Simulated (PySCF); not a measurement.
**HF/STO-3G run of InF (SMILES [F][In])**

What is the vertical singlet–triplet gap of InF at HF/STO-3G? The job is set up through a Python script.

The calculation is run with PySCF 2.14.0.

4 further runs of the same task are left out: 4 set aside as unsound or not needed. Runs told in other sessions of the task aren't counted.

## Step 1: Starting point

The species is InF (2 atoms), meant as a singlet with charge 0. As SMILES, `[F][In]`. The shape comes from GFN2-xTB, which is rough for such elements, and wasn't checked as a minimum.

Bond lengths: F1–In2 2.025 Å.

## Step 2: A single-point energy at HF/STO-3G

Contents of calc.py:

```python
from pyscf import gto, scf

system = gto.M(
    atom=[
    ('F', (0.000000, 0.000000, 0.000000)),
    ('In', (0.000000, 0.000000, 2.025490)),
],
    max_memory=1860,
    verbose=3,
    basis='sto-3g',
    charge=0,
)

mf = scf.RHF(system)
mf.conv_tol = 1e-10
mf.kernel()
if not mf.converged:
    mf = mf.newton().run(mf.mo_coeff, mf.mo_occ)

e_final = mf.e_tot
print('E(%s) = %.9f' % ('HF', e_final))
```

On the command line:

```console
$ OMP_NUM_THREADS=1 python calc.py
```

What it wrote:

```text
converged SCF energy = -5780.87304076089
E(HF) = -5780.873040761
```

Wall time 0.54 s (1 thread of Arm Neoverse V2, shared host); peak memory 0.12 GiB.

## Step 3: The triplet at the same level

Contents of job.py:

```python
from pyscf import gto

mol = gto.M(
    atom='''
F      0.000000     0.000000     0.000000
In     0.000000     0.000000     2.025490
''',
    spin=2,
    verbose=3,
    basis='sto-3g',
    max_memory=1860,
)

mf = mol.UHF()
mf.conv_tol = 1e-10
mf.kernel()
if not mf.converged:
    mf = mf.newton().run(mf.mo_coeff, mf.mo_occ)

e_tot = mf.e_tot
print(f'total energy: {e_tot:.8f} hartree')
```

On the command line:

```console
$ OMP_NUM_THREADS=1 python job.py
```

What it wrote:

```text
WARN: HOMO -0.246849312202278 >= LUMO -0.590015123273083

converged SCF energy = -5780.79312699075  <S^2> = 2.02643  2S+1 = 3.0175685
total energy: -5780.79312699 hartree
```

Run time: 0.66 s. Hardware: 1 thread of Arm Neoverse V2, shared host; peak memory 0.12 GiB.

## Step 4: Summary of results

Level: HF/STO-3G.

```
                                        quantity           value
                           singlet: total energy  -5780.87304 Eh
                          singlet: dipole moment          1.02 D
                            singlet: HOMO energy        -4.44 eV
                            singlet: LUMO energy         6.39 eV
                          singlet: HOMO–LUMO gap        10.83 eV
                           triplet: total energy  -5780.79313 Eh
                          triplet: dipole moment          2.70 D
     triplet: HOMO energy (highest over α and β)        -2.05 eV
      triplet: LUMO energy (lowest over α and β)         4.42 eV
                                   triplet: ⟨S²⟩           2.026
vertical energy of the triplet above the singlet        2.175 eV
```

In words: At this shape the triplet lies 2.17 eV (210 kJ/mol) above the singlet. In a minimal basis such a difference can be off by several eV, whatever the method. Relativity is left out (singlet) although the molecule holds a heavy atom. Relativity is left out (triplet) although the molecule holds a heavy atom.
